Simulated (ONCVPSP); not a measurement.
**Ni: generating and testing an ONCV potential**

Task: generate the file, and judge it by its errors in other configurations, its logarithmic derivatives, its ghosts and its cutoff.

Program: ONCVPSP 4.0.1.1 (patched build). Reference atom: PBE, scalar-relativistic, spherical and spin-unpolarised. All values are calculated.

### Step 1. Settings

The settings as typed:

| Quantity | Value |
| --- | --- |
| element | nickel (Ni, Z = 28) |
| type | optimised norm-conserving Vanderbilt (ONCV) |
| frozen core | [Ar] |
| valence charge | 10 |
| reference configuration | 3d8 4s1 4p1 |
| partial waves | 4s: rc 1.75 bohr, ncon 4, nbas 7, qcut 2.9 1/bohr, 2 projectors, debl 1.3 Ha; 4p: rc 2.70 bohr, ncon 4, nbas 7, qcut 3 1/bohr, 2 projectors, debl 1.2 Ha; 3d: rc 1.20 bohr, ncon 4, nbas 8, qcut 15.5 1/bohr, 2 projectors, debl 3.9 Ha |
| local potential | polynomial inside 0.75 bohr (lpopt 5, dvloc0 6 Ha) |
| core correction | Teter function, fcfact 3, rcfact 1.25 |

An earlier all-electron run gives the scale for the radii.

All-electron outer shells of the reference configuration (PBE, scalar-relativistic, ld1.x):

```tsv
shell	level (eV)	outermost node (bohr)	outermost maximum (bohr)
3s	-113.04	0.30	0.64
3p	-73.38	0.27	0.65
3d	-10.81	–	0.63
4s	-6.88	0.92	2.18
4p	-2.11	1.00	3.02
```

### Step 2. Generation

The input, Ni.dat:

```
# ATOM AND REFERENCE CONFIGURATION
# atsym  z   nc   nv     iexc    psfile
  Ni 28.00    5    3        4      upf
#
#   n    l    f
    1    0    2.00
    2    0    2.00
    2    1    6.00
    3    0    2.00
    3    1    6.00
    3    2    8.00
    4    0    1.00
    4    1    1.00
#
# PSEUDOPOTENTIAL AND OPTIMIZATION
# lmax
    2
#
#   l,   rc,      ep,       ncon, nbas, qcut
    0    1.75    0.00    4    7    2.90
    1    2.70    0.00    4    7    3.00
    2    1.20    0.00    4    8   15.50
#
# LOCAL POTENTIAL
# lloc, lpopt,  rc(5),   dvloc0
    4    5    0.75    6.00
#
# VANDERBILT-KLEINMAN-BYLANDER PROJECTORs
# l, nproj, debl
    0    2    1.30
    1    2    1.20
    2    2    3.90
#
# MODEL CORE CHARGE
# icmod, fcfact, rcfact
    3    3.00    1.25
#
# LOG DERIVATIVE ANALYSIS
# epsh1, epsh2, depsh
   -2.00    5.00    0.02
#
# OUTPUT GRID
# rlmax, drl
    6.00    0.01
#
# TEST CONFIGURATIONS
# ncnf
    4
# nvcnf
#   n    l    f
    3
    3    2    8.00
    4    0    2.00
    4    1    0.00
#
    3
    3    2    8.00
    4    0    1.00
    4    1    0.00
#
    3
    3    2    8.00
    4    0    0.00
    4    1    0.00
#
    3
    3    2    8.00
    4    0    0.00
    4    1    1.00
#
```

Launch:

```
$ oncvpsp.x < Ni.dat > Ni.out
```

What the program wrote to Ni.out (without the consistency checks and plot data):

```text
ONCVPSP  (Optimized Norm-Conservinng Vanderbilt PSeudopotential)
scalar-relativistic version 4.0.1.1, modified

#   n    l    f        energy (Ha)
    1    0    2.00    -3.0186620E+02
    2    0    2.00    -3.6150870E+01
    2    1    6.00    -3.1110979E+01
    3    0    2.00    -4.1542889E+00
    3    1    6.00    -2.6966055E+00
    3    2    8.00    -3.9729886E-01
    4    0    1.00    -2.5293995E-01
    4    1    1.00    -7.7730036E-02

Reference configufation results
  iterations    32
  all-electron total energy (Ha)   -1.52036827D+03

Begin loop to  construct optimized pseudo wave functions
and semi-local pseudopoentials for all angular momenta

   Wellstate for l =  0  n =  5
     eigenvalue =   1.0471
     asymptotic potential =   1.5471
     half-point radius =  3.4671

Calculating optimized projector #   1

 for l=   0

    Fraction of norm inside rc  0.169246
    Optimizing pswf for qcut=   2.91 a_B^-1,  ecut=   4.22 Ha
    Residual kinetic energy error=  3.17D-03 Ha

    Energy error per electron        Cutoff
         Ha          eV             Ha
         0.01000     0.27211        3.19
         0.00100     0.02721        5.84
         0.00010     0.00272       19.85
         0.00001     0.00027       36.73

Calculating optimized projector #   2

 for l=   0

    Fraction of norm inside rc  0.182948
    Optimizing pswf for qcut=   2.91 a_B^-1,  ecut=   4.22 Ha
    Residual kinetic energy error=  3.48D-02 Ha

    Energy error per electron        Cutoff
         Ha          eV             Ha
         0.01000     0.27211       11.01
         0.00100     0.02721       47.79
         0.00010     0.00272       57.40
         0.00001     0.00027       75.40

   Wellstate for l =  1  n =  6
     eigenvalue =   1.1223
     asymptotic potential =   1.6223
     half-point radius =  5.9360

Calculating optimized projector #   1

 for l=   1

    Fraction of norm inside rc  0.246137
    Optimizing pswf for qcut=   3.00 a_B^-1,  ecut=   4.51 Ha
    Residual kinetic energy error=  1.13D-04 Ha

    Energy error per electron        Cutoff
         Ha          eV             Ha
         0.01000     0.27211        0.86
         0.00100     0.02721        1.65
         0.00010     0.00272        4.79
         0.00001     0.00027       16.88

Calculating optimized projector #   2

 for l=   1

    Fraction of norm inside rc  0.155631
    Optimizing pswf for qcut=   3.00 a_B^-1,  ecut=   4.51 Ha
    Residual kinetic energy error=  1.42D-03 Ha

    Energy error per electron        Cutoff
         Ha          eV             Ha
         0.01000     0.27211        2.69
         0.00100     0.02721        4.88
         0.00010     0.00272       11.38
         0.00001     0.00027       21.56

   Wellstate for l =  2  n =  5
     eigenvalue =   3.5027
     asymptotic potential =   4.0027
     half-point radius =  2.5772

Calculating optimized projector #   1

 for l=   2

    Fraction of norm inside rc  0.726779
    Optimizing pswf for qcut=  15.49 a_B^-1,  ecut= 119.92 Ha
    Residual kinetic energy error=  9.06D-08 Ha

    Energy error per electron        Cutoff
         Ha          eV             Ha
         0.01000     0.27211       66.85
         0.00100     0.02721       80.23
         0.00010     0.00272       91.61
         0.00001     0.00027      101.09

Calculating optimized projector #   2

 for l=   2

    Fraction of norm inside rc  0.087618
    Optimizing pswf for qcut=  15.49 a_B^-1,  ecut= 119.92 Ha
    Residual kinetic energy error=  1.01D-07 Ha

    Energy error per electron        Cutoff
         Ha          eV             Ha
         0.01000     0.27211       66.44
         0.00100     0.02721       82.02
         0.00010     0.00272       94.71
         0.00001     0.00027      104.96

Construct Vanderbilt / Kleinmman-Bylander projectors

B matrix Hermiticity error, ll=   0
   1   2    5.9533E-05

  Orthonormal projector coefficients  1.5235E+01  2.5494E+00

B matrix Hermiticity error, ll=   1
   1   2   -2.8505E-05

  Orthonormal projector coefficients  4.7963E+00  3.2589E-01

B matrix Hermiticity error, ll=   2
   1   2   -4.1898E-04

  Orthonormal projector coefficients -1.2055E+01 -2.9600E+00

Model core correction analysis
  based on d2Exc/dn_idn_j

d2excae - all-electron derivatives

   -2.695352D-02   -7.143957D-03   -2.880580D-03
   -7.142532D-03   -3.386473D-02   -2.527179D-02
   -2.879186D-03   -2.526406D-02   -3.002666D-02

d2excps - pseudofunction derivatives with no core correction

   -4.674399D-02   -7.905514D-03   -3.047743D-03
   -7.903246D-03   -3.554808D-02   -2.589247D-02
   -3.046241D-03   -2.588620D-02   -3.029231D-02

rms 2nd derivative error    6.637888E-03

rmatch, rhocmatch    1.0387    4.9260

Teter function model core charge with specified parameters

d2excps - pseudofunction derivatives with core correction

   -3.927893D-02   -7.630868D-03   -2.970897D-03
   -7.628913D-03   -3.510939D-02   -2.574756D-02
   -2.969397D-03   -2.574107D-02   -3.024258D-02

rms 2nd derivative error    4.142670E-03

Pseudoatom total energy  -38.021862

Diagnostic tests using Vanderbilt-Kleinman-Bylander pseudopotentials
  1 or more projectors used as specified by nproj input data

   l    rcore       rmatch      e in        delta e   norm test  slope test

   0   1.7584536   1.8118441  -0.2529399   0.0000001   1.0000245   1.0000184
   0   1.7584536   1.8118441   1.0470600   0.0000083   1.0001354   1.0001354

   1   2.7051137   2.7872468  -0.0777300   0.0000001   1.0000070   1.0000016
   1   2.7051137   2.7872468   1.1222700   0.0000006   1.0002811   1.0002811

   2   1.2063078   1.2429339  -0.3972989  -0.0000055   1.0001106   1.0001212
   2   1.2063078   1.2429339   3.5027011   0.0001141   1.0002621   1.0002621

 Testing for bound ghosts
   n   l    E NL Schr. Eq   E Basis Diag.   E Cutoff

       0                       -2.372614     60.02  WARNING - GHOST(-)
   1   0       -0.252940       -0.230892     60.02

   2   1       -0.077730       -0.069004     30.13

   3   2       -0.397304       -0.391313    236.75

 Testing for highly-localized positive-energy ghosts
       l    <radius>/rc     E Basis Diag.   E Cutoff

       1        0.827836        1.312124     30.13  WARNING - GHOST(+)

Test configuration 0

   n   l     f        eae           eps        diff
   1   0  2.0000 -301.86620014
   2   0  2.0000  -36.15087028
   2   1  6.0000  -31.11097911
   3   0  2.0000   -4.15428891
   3   1  6.0000   -2.69660547
   3   2  8.0000   -0.39729886   -0.39730431   -5.46D-06
   4   0  1.0000   -0.25293995   -0.25293983    1.13D-07
   4   1  1.0000   -0.07773004   -0.07772998    5.30D-08

    Total energies and differences
      AE_ref= -1.52036827D+03  AE_tst= -1.52036827D+03  dif=  0.00D+00
      PS_ref= -3.80218618D+01  PS_tst= -3.80218618D+01  dif= -9.24D-14
      PSP excitation error=  9.24D-14

Test configuration 1

   n   l     f        eae           eps        diff
   1   0  2.0000 -301.79302479
   2   0  2.0000  -36.08165790
   2   1  6.0000  -31.04152425
   3   0  2.0000   -4.08135507
   3   1  6.0000   -2.62346029
   3   2  8.0000   -0.32611809   -0.32704698   -9.29D-04
   4   0  2.0000   -0.20737762   -0.20738856   -1.09D-05

    Total energies and differences
      AE_ref= -1.52036827D+03  AE_tst= -1.52053716D+03  dif= -1.69D-01
      PS_ref= -3.80218618D+01  PS_tst= -3.81908377D+01  dif= -1.69D-01
      PSP excitation error=  7.98D-05

Test configuration 2

   n   l     f        eae           eps        diff
   1   0  2.0000 -302.12970706
   2   0  2.0000  -36.41105929
   2   1  6.0000  -31.37153017
   3   0  2.0000   -4.41610021
   3   1  6.0000   -2.95872329
   3   2  8.0000   -0.65871516   -0.65754683    1.17D-03
   4   0  1.0000   -0.48450941   -0.48441478    9.46D-05

    Total energies and differences
      AE_ref= -1.52036827D+03  AE_tst= -1.52019455D+03  dif=  1.74D-01
      PS_ref= -3.80218618D+01  PS_tst= -3.78481608D+01  dif=  1.74D-01
      PSP excitation error=  1.41D-05

Test configuration 3

   n   l     f        eae           eps        diff
   1   0  2.0000 -302.52322818
   2   0  2.0000  -36.79354193
   2   1  6.0000  -31.75492161
   3   0  2.0000   -4.80484065
   3   1  6.0000   -3.34774717
   3   2  8.0000   -1.04241554   -1.03683311    5.58D-03

    Total energies and differences
      AE_ref= -1.52036827D+03  AE_tst= -1.51955692D+03  dif=  8.11D-01
      PS_ref= -3.80218618D+01  PS_tst= -3.72113959D+01  dif=  8.10D-01
      PSP excitation error=  8.80D-04

Test configuration 4

   n   l     f        eae           eps        diff
   1   0  2.0000 -302.19076081
   2   0  2.0000  -36.46852295
   2   1  6.0000  -31.42914470
   3   0  2.0000   -4.47709616
   3   1  6.0000   -3.01975227
   3   2  8.0000   -0.71735470   -0.71509925    2.26D-03
   4   1  1.0000   -0.30889214   -0.30868500    2.07D-04

    Total energies and differences
      AE_ref= -1.52036827D+03  AE_tst= -1.51998564D+03  dif=  3.83D-01
      PS_ref= -3.80218618D+01  PS_tst= -3.76393809D+01  dif=  3.82D-01
      PSP excitation error=  1.43D-04
```

It took 3.3 s on 1 thread of AMD EPYC 9R45, shared host.

Partial waves on a coarse radial grid (AE all-electron, PS pseudo):

```tsv
r (bohr)	4s AE	4s PS
0.135	0.1562	0.0145
0.270	0.0433	0.0320
0.405	-0.1944	0.0550
0.540	-0.2859	0.0854
0.675	-0.2386	0.1241
0.810	-0.1162	0.1712
0.945	0.0313	0.2265
1.080	0.1758	0.2893
1.215	0.3037	0.3582
1.350	0.4102	0.4299
1.485	0.4947	0.4990
1.620	0.5586	0.5589
1.755	0.6044	0.6043
1.890	0.6346	0.6346
2.025	0.6518	0.6518
2.160	0.6583	0.6583
2.295	0.6561	0.6561
2.430	0.6470	0.6470
2.565	0.6324	0.6324
2.700	0.6135	0.6135
2.835	0.5916	0.5915
2.970	0.5673	0.5673
3.105	0.5415	0.5415
3.240	0.5148	0.5148
3.375	0.4877	0.4877
3.510	0.4605	0.4605
```

Densities times 4π (e/bohr³); a dash where the program caps the true core:

```tsv
r (bohr)	pseudo valence	true core	model core
0.135	1.306	–	14.28
0.405	27.29	62.99	10.83
0.675	19.92	27.19	6.138
0.945	6.839	8.014	2.504
1.215	2.737	1.911	0.6814
1.485	1.237	0.4343	0.104
1.755	0.6354	0.09856	0.004867
2.025	0.365	0.02271	0.0001316
2.295	0.2275	0.005326	0.0001985
2.565	0.1496	0.001271	1.291e-06
2.835	0.1019	0.000308	1.417e-05
3.105	0.07104	7.567e-05	2.467e-06
3.375	0.05037	1.883e-05	7.986e-07
```

### Step 3. Transferability, from the output's test configurations

Excitation and ionisation energies from 3d8 4s1 4p1, with the error of the potential.

```csv
valence configuration,charge,ΔE all-electron (eV),error AE − PS (meV)
3d8 4s2 4p0,0,-4.596,+2.2
3d8 4s1 4p0,+1,4.727,+0.4
3d8 4s0 4p0,+2,22.078,+24
3d8 4s0 4p1,+1,10.412,+3.9
```

### Step 4. Scattering by logarithmic derivatives

Taken from the files of the generation run. The phase is arctan(r·R′/R) of the radial function R, unwrapped, with energies in Ha. A pole is an energy at which the radial function vanishes at the test radius. The pseudo phase is shifted by a multiple of π to meet the all-electron one at the reference energy. Levels narrower than the energy grid can be missing from the poles. The last column is the largest difference on the grid between −0.5 and +0.5 Ha.

```tsv
channel	radius (bohr)	reference (Ha)	poles AE	poles PS	window around the reference with phases within 0.05 rad (Ha)	largest difference near zero (rad)
s	1.78	-0.25	3.08	3.01	below 4.1	0.000
p	2.74	-0.08	0.84, 4.33	0.84, 1.32, 4.38	below 1.3	0.001
d	1.22	-0.40	0.75	0.75	the whole range	0.000
```

Phases (rad) along the scan:

```tsv
E (Ha)	p AE	p PS	s AE	s PS
-1.98	1.329	1.328	1.108	1.123
-1.62	1.290	1.289	1.014	1.019
-1.26	1.230	1.229	0.870	0.871
-0.90	1.116	1.115	0.626	0.626
-0.54	0.824	0.823	0.206	0.206
-0.18	-0.257	-0.258	-0.359	-0.359
0.18	-1.197	-1.197	-0.812	-0.812
0.54	-1.460	-1.460	-1.080	-1.080
0.90	-1.588	-1.589	-1.237	-1.237
1.26	-1.695	-1.696	-1.338	-1.338
1.62	-1.847	-4.982	-1.409	-1.409
1.98	-2.286	-5.382	-1.461	-1.462
2.34	-3.846	-6.888	-1.503	-1.504
2.70	-4.391	-7.506	-1.538	-1.541
3.06	-4.540	-7.669	-1.569	-1.575
3.42	-4.613	-7.746	-1.598	-1.610
3.78	-4.660	-7.795	-1.626	-1.651
4.14	-4.695	-7.832	-1.656	-1.706
4.50	-4.727	-7.864	-1.688	-1.807
4.86	-4.758	-7.898	-1.725	-2.135
```

### Step 5. Plane-wave cutoff and ghosts

From the same output: the cutoffs (Ha) at which the residual kinetic energy of the hardest occupied pseudo-wave falls to 1 and 0.1 mHa per electron are 80 Ha and 92 Ha.

The program's own ghost test: GHOST(-) flagged for s at -64.6 eV; GHOST(+) flagged for p at 35.7 eV.

Cutoff (Ha) at which the first wave of each channel reaches a given error (Ha per electron):

```tsv
error	s	p	d
1.0e-02	3.2	0.9	66.8
3.2e-03	4.2	1.2	73.7
1.0e-03	5.8	1.7	80.2
3.2e-04	11.2	3.3	86.5
1.0e-04	19.8	4.8	91.6
3.2e-05	24.6	9.9	96.6
1.0e-05	36.7	16.9	101.1
```

### Step 6. Results

| quantity | value |
| --- | --- |
| cutoffs for 1 and 0.1 mHa per electron, occupied waves | 80 Ha and 92 Ha |
| bound ghosts | s at -64.56 eV |
| GHOST(+) flags | p at 36 eV |
| largest test error (AE − PS) | +24 meV, for 3d8 4s0 4p0 |
| largest phase difference near zero energy, channels read | 0.001 rad |
| rms error of d²Exc/dn², without and with the model core | 6.64 and 4.14 mHa |

What this shows: A bound ghost (s) makes it unfit for use: electrons can fall into a state that the atom doesn't have. The worst unpolarised test, 3d8 4s0 4p0, is off by 24 meV on 22.1 eV; by total energies transferability rates as good. Atomic tests can pass in spite of a ghost, since they solve only for the levels asked. The potential is very hard: the looser tolerance needs 80 Ha. At the looser tolerance the 3d wave is the slowest; 4s needs 6 Ha. Near zero energy the phases of the channels with partial waves agree within 0.001 rad. The program also flags highly localised states, GHOST(+) (p). All of this concerns the isolated atom, not yet a solid.
